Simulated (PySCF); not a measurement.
# One shape, several levels: GeH3O3 (SMILES [OH][Ge]([OH])[OH])

Aim: a comparison of 4 runs (UHF/STO-3G, UHF/def2-SVP, UHF/def2-TZVP, UHF/def2-TZVPP) of GeH3O3. Input form: a Python script.

The calculation is run with PySCF 2.14.0.

## Step 1: Starting point

GeH3O3: 7 atoms, total charge 0, spin state doublet. As SMILES, `[OH][Ge]([OH])[OH]`. Geometry: relaxed at PBE0-D4/def2-TZVP. This is one conformer, not always the lowest.

Bond lengths: O1–Ge2 1.778 Å, Ge2–O3 1.778 Å, Ge2–O4 1.778 Å, O1–H5 0.962 Å, O3–H6 0.962 Å, O4–H7 0.962 Å. Angles: O1–Ge2–O3 106.7°, O1–Ge2–O4 106.7°, O3–Ge2–O4 106.7°, Ge2–O1–H5 112.6°, Ge2–O3–H6 112.6°, Ge2–O4–H7 112.6°.

## Step 2: The energy at UHF/STO-3G (run 1)

The input, calc.py:

```python
from pyscf import gto, scf

mol = gto.M(
    atom='''
O     -1.386500     0.798200    -0.370800
Ge     0.328700     0.369000    -0.186000
O      0.588300     0.035800     1.540700
O      0.565000    -1.170000    -1.043900
H     -1.665900     1.479800     0.247600
H      1.412900    -0.430200     1.707700
H      0.218600    -1.150500    -1.940900
''',
    verbose=3,
    max_memory=1860,
    basis='sto-3g',
    spin=1,
)

mf = scf.UHF(mol)
mf.conv_tol = 1e-10
mf.kernel()
if not mf.converged:
    mf = mf.newton().run(mf.mo_coeff, mf.mo_occ)

e_final = mf.e_tot
print(f'total energy: {e_final:.8f} hartree')
```

Run with:

```console
OMP_NUM_THREADS=1 python calc.py
```

The program printed:

```text
converged SCF energy = -2275.01065741926  <S^2> = 0.76617927  2S+1 = 2.0161143
total energy: -2275.01065742 hartree
```

Wall time 0.73 s (1 thread of Arm Neoverse V2, shared host); peak memory 0.099 GiB.

## Step 3: A single-point energy at UHF/def2-SVP (run 2)

The input, geometry.xyz:

```xyz
7
GeH3O3
O     -1.386500     0.798200    -0.370800
Ge     0.328700     0.369000    -0.186000
O      0.588300     0.035800     1.540700
O      0.565000    -1.170000    -1.043900
H     -1.665900     1.479800     0.247600
H      1.412900    -0.430200     1.707700
H      0.218600    -1.150500    -1.940900
```

The input, input.py:

```python
# [OH][Ge]([OH])[OH]
from pyscf import gto, scf

mol = gto.M(
    atom='geometry.xyz',
    spin=1,
    verbose=4,
    charge=0,
    max_memory=1860,
    basis='def2-svp',
)

myscf = scf.UHF(mol)
myscf.conv_tol = 1e-10
myscf.kernel()
if not myscf.converged:
    myscf = myscf.newton().run(myscf.mo_coeff, myscf.mo_occ)

energy = myscf.e_tot
print('E(%s) = %.9f' % ('HF', energy))
```

Run with:

```console
OMP_NUM_THREADS=1 python input.py
```

The program printed:

```text
PySCF version 2.14.0

[... 95 lines left out ...]
converged SCF energy = -2301.29618542397  <S^2> = 0.75880967  2S+1 = 2.0087904
E(HF) = -2301.296185424
```

Wall time 2.2 s (1 thread of Arm Neoverse V2, shared host); peak memory 0.16 GiB.

Run 3 isn't shown in full; the table further down has it.

## Step 4: A single-point energy at UHF/def2-TZVPP (run 4)

The input, run.py:

```python
from pyscf import gto, scf

mol = gto.M(
    atom='''
O     -1.386500     0.798200    -0.370800
Ge     0.328700     0.369000    -0.186000
O      0.588300     0.035800     1.540700
O      0.565000    -1.170000    -1.043900
H     -1.665900     1.479800     0.247600
H      1.412900    -0.430200     1.707700
H      0.218600    -1.150500    -1.940900
''',
    spin=1,
    basis='def2-tzvpp',
    verbose=3,
    max_memory=1860,
)

mf = scf.UHF(mol)
mf.conv_tol = 1e-10
mf.kernel()
if not mf.converged:
    mf = mf.newton().run(mf.mo_coeff, mf.mo_occ)

energy = mf.e_tot
print('Final energy', energy)
```

Run with:

```console
OMP_NUM_THREADS=1 python run.py
```

The program printed:

```text
converged SCF energy = -2301.86466469535  <S^2> = 0.75925342  2S+1 = 2.0092321
Final energy -2301.8646646953503
```

Wall time 25 s (1 thread of Arm Neoverse V2, shared host); peak memory 1.2 GiB.

## Step 5: Overview of the runs

```
run           level   energy (Eh)  dipole moment (D)  HOMO energy (eV)  LUMO energy (eV)  wall time
  1      UHF/STO-3G  -2275.010657               2.04             -5.96              4.90     0.73 s
  2    UHF/def2-SVP  -2301.296185               2.34             -9.79              0.88      2.2 s
  3   UHF/def2-TZVP  -2301.859743               2.15             -9.89              0.83       15 s
  4  UHF/def2-TZVPP  -2301.864665               2.10             -9.89              0.83       25 s
```

Convergence of the total energy of doublet GeH3O3 with the basis set, against the last point:

```
 basis set  from the last (mEh)  wall time
    STO-3G           +26854.007     0.73 s
  def2-SVP             +568.479      2.2 s
 def2-TZVP               +4.922       15 s
def2-TZVPP               +0.000       25 s
```

Convergence of the dipole moment of doublet GeH3O3 with the basis set, against the last point:

```
 basis set  from the last (D)  wall time
    STO-3G            -0.0590     0.73 s
  def2-SVP            +0.2476      2.2 s
 def2-TZVP            +0.0494       15 s
def2-TZVPP            +0.0000       25 s
```

## Step 6: Outcome

```
                                 quantity           value
                      run 4: total energy  -2301.86466 Eh
                     run 4: dipole moment          2.10 D
run 4: HOMO energy (highest over α and β)        -9.89 eV
 run 4: LUMO energy (lowest over α and β)         0.83 eV
                              run 4: ⟨S²⟩           0.759
```

In words: The dipole moment (its size) runs from 2.04 D (UHF/STO-3G) to 2.34 D (UHF/def2-SVP). In run 1 the basis is minimal, so the values are rough. All runs together took 43 s, the longest 25 s.
